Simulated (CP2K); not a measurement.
**InCNClF (SMILES N#[C][In]([F])[Cl]): PM6**

Aim: the vertical singlet–triplet gap of InCNClF at PM6, from 2 runs. 

Program for the calculation: CP2K 2026.2.

5 further runs of the same task are left out: 1 that didn't finish, 4 set aside as unsound or not needed. Runs told in other sessions of the task aren't counted.

### 1 The system as given

The species is InCNClF (5 atoms), meant as a singlet with charge 0. SMILES: `N#[C][In]([F])[Cl]`. The shape is that of a PBE0-D4/def2-TZVP optimisation.

Bond lengths: N1–C2 1.152 Å, C2–In3 2.082 Å, In3–F4 1.924 Å, In3–Cl5 2.280 Å. Angles: N1–C2–In3 178.9°, C2–In3–F4 118.2°, C2–In3–Cl5 125.8°, F4–In3–Cl5 115.9°.

### 2 A single-point energy at PM6

File calc.inp:

```
&GLOBAL
    PROJECT calc
    RUN_TYPE ENERGY
    PRINT_LEVEL MEDIUM
&END GLOBAL

&FORCE_EVAL
    METHOD QS
    &DFT
        &QS
            METHOD PM6
            EPS_DEFAULT 1.0E-10
            &SE
                &COULOMB
                    CUTOFF [angstrom] 50
                    RC_RANGE [angstrom] 0
                &END COULOMB
                &EXCHANGE
                    CUTOFF [angstrom] 50
                    RC_RANGE [angstrom] 0
                &END EXCHANGE
            &END SE
        &END QS
        &POISSON
            PERIODIC NONE
            POISSON_SOLVER ANALYTIC
        &END POISSON
        # self-consistent field
        &SCF
            SCF_GUESS ATOMIC
            EPS_SCF 1.0E-06
            MAX_SCF 150
            ADDED_MOS 4
            &DIAGONALIZATION
                ALGORITHM STANDARD
            &END DIAGONALIZATION
            &MIXING
                METHOD DIRECT_P_MIXING
                ALPHA 0.4
            &END MIXING
        &END SCF
        # extra output
        &PRINT
            &MOMENTS
                PERIODIC F
                REFERENCE COM
                MAX_MOMENT 1
            &END MOMENTS
            &MO ON
                ENERGIES T
                OCCUPATION_NUMBERS T
                NDIGITS 6
                &EACH
                    QS_SCF 0
                &END EACH
                ADD_LAST NUMERIC
            &END MO
            &HIRSHFELD OFF
            &END HIRSHFELD
        &END PRINT
    &END DFT
    &SUBSYS
        &CELL
            ABC 10.9 11.7 11.9
            PERIODIC NONE
        &END CELL
        &COORD
            SCALED T
            N    0.36916055   0.65950000   0.66209664
            C    0.42518807   0.60249145   0.60210504
            In   0.52723394   0.50214957   0.49191176
            F    0.53677523   0.34050000   0.52020588
            Cl   0.63083945   0.56630342   0.33790336
        &END COORD
    &END SUBSYS
&END FORCE_EVAL
```

Run with:

```sh
OMP_NUM_THREADS=1 cp2k.psmp calc.inp > calc.out
```

The log of the run:

```text
CP2K| version string:                                       CP2K version 2026.2
[...]
 GLOBAL| Method name                                                        CP2K
[...]
 GLOBAL| Run type                                                         ENERGY
[...]
                             - Atoms:                                          5
[...]
                             - Spherical basis functions:                     25
[...]
 Number of electrons:                                                         26
[...]
     1 P_Mix/Diag. 0.40E+00    0.0     0.61163691       -35.7837089533 -3.58E+01
[...]
    20 DIIS/Diag.  0.99E-07    0.0     0.00000023       -39.7697738395 -3.35E-12
  *** SCF run converged in    20 steps ***
  Core-core repulsion energy [eV]:                           1185.35455377689323
  Core Hamiltonian energy [eV]:                             -1773.82402158634727
  Two-electron integral energy [eV]:                         -987.44222805244556
  Electronic energy [eV]:                                   -2267.54513561256999
  Total energy [eV]:                                        -1082.19058183567677
  Atomic reference energy [eV]:                              1080.72846507024428
  Heat of formation [kcal/mol]:                               -33.71721627648942
[...]
 SE_DIPOLE| Moment [Debye]         -0.63789876      -0.05269039       0.93813125
 SE_DIPOLE| Derivative [a.u.]       0.00000000       0.00000000       0.00000000
 ENERGY| Total FORCE_EVAL ( QS ) energy [hartree]            -39.769773839522479
[...]
```

It took 0.22 s on 1 thread of Arm Neoverse V2, shared host.

### 3 The triplet, same level

File gas.inp:

```
&FORCE_EVAL
   METHOD Quickstep
   &DFT
      MULTIPLICITY 3
      UNRESTRICTED_KOHN_SHAM T
      # Quickstep
      &QS
         METHOD PM6
         EPS_DEFAULT 1.0E-10
         &SE
            &COULOMB
               CUTOFF [angstrom] 50
               RC_RANGE [angstrom] 0
            &END
            &EXCHANGE
               CUTOFF [angstrom] 50
               RC_RANGE [angstrom] 0
            &END
         &END
      &END
      # cluster boundary conditions
      &POISSON
         PERIODIC NONE
         POISSON_SOLVER ANALYTIC
      &END
      # self-consistent field
      &SCF
         SCF_GUESS ATOMIC
         EPS_SCF 1.0E-06
         MAX_SCF 150
         ADDED_MOS 4
         &DIAGONALIZATION
            ALGORITHM STANDARD
         &END
         &MIXING
            METHOD DIRECT_P_MIXING
            ALPHA 0.4
         &END
      &END
      &PRINT
         &MOMENTS
            PERIODIC F
            REFERENCE COM
            MAX_MOMENT 1
         &END
         &MO ON
            ENERGIES T
            OCCUPATION_NUMBERS T
            NDIGITS 6
            &EACH
               QS_SCF 0
            &END
            ADD_LAST NUMERIC
         &END
         &HIRSHFELD OFF
         &END
      &END
   &END
   &SUBSYS
      &CELL
         ABC 10.9 11.7 11.9
         PERIODIC NONE
      &END
      &COORD
         SCALED T
         N    0.36916055   0.65950000   0.66209664
         C    0.42518807   0.60249145   0.60210504
         In   0.52723394   0.50214957   0.49191176
         F    0.53677523   0.34050000   0.52020588
         Cl   0.63083945   0.56630342   0.33790336
      &END
   &END
&END

&GLOBAL
   PROJECT_NAME gas
   RUN_TYPE ENERGY
   PRINT_LEVEL MEDIUM
&END
```

Run with:

```sh
OMP_NUM_THREADS=1 cp2k.psmp gas.inp > gas.out
```

The log of the run:

```text
CP2K| version string:                                       CP2K version 2026.2
[...]
 GLOBAL| Method name                                                        CP2K
[...]
 GLOBAL| Run type                                                         ENERGY
[...]
                             - Atoms:                                          5
[...]
                             - Spherical basis functions:                     25
[...]
 Number of electrons:                                                         14
[...]
     1 P_Mix/Diag. 0.40E+00    0.0     0.61384830       -35.7837089533 -3.58E+01
[...]
    30 DIIS/Diag.  0.12E-06    0.0     0.00000043       -39.6228452764 -1.73E-12
  *** SCF run converged in    30 steps ***
  Core-core repulsion energy [eV]:                           1185.35455377689323
  Core Hamiltonian energy [eV]:                             -1774.64547396432135
  Two-electron integral energy [eV]:                         -977.80306423351692
  Electronic energy [eV]:                                   -2263.54700608107987
  Total energy [eV]:                                        -1078.19245230418665
  Atomic reference energy [eV]:                              1080.72846507024428
  Heat of formation [kcal/mol]:                                58.48184832748390
[...]
 SE_DIPOLE| Moment [Debye]          2.54921034      -2.70212849      -3.00262940
 SE_DIPOLE| Derivative [a.u.]       0.00000000       0.00000000       0.00000000
 ENERGY| Total FORCE_EVAL ( QS ) energy [hartree]            -39.622845276367947
[...]
```

Wall time 0.26 s (1 thread of Arm Neoverse V2, shared host).

### 4 Summary of results

At PM6:

```
                                        quantity           value
                           singlet: total energy    -39.76977 Eh
                          singlet: dipole moment          1.14 D
                            singlet: HOMO energy       -12.04 eV
                            singlet: LUMO energy        -1.80 eV
                          singlet: HOMO–LUMO gap        10.24 eV
                      singlet: heat of formation  -33.7 kcal/mol
                           triplet: total energy    -39.62285 Eh
                          triplet: dipole moment          4.78 D
     triplet: HOMO energy (highest over α and β)        -9.29 eV
      triplet: LUMO energy (lowest over α and β)        -5.41 eV
                      triplet: heat of formation   58.5 kcal/mol
vertical energy of the triplet above the singlet        3.998 eV
```

At this shape the triplet lies 4.00 eV (92 kcal/mol) above the singlet.
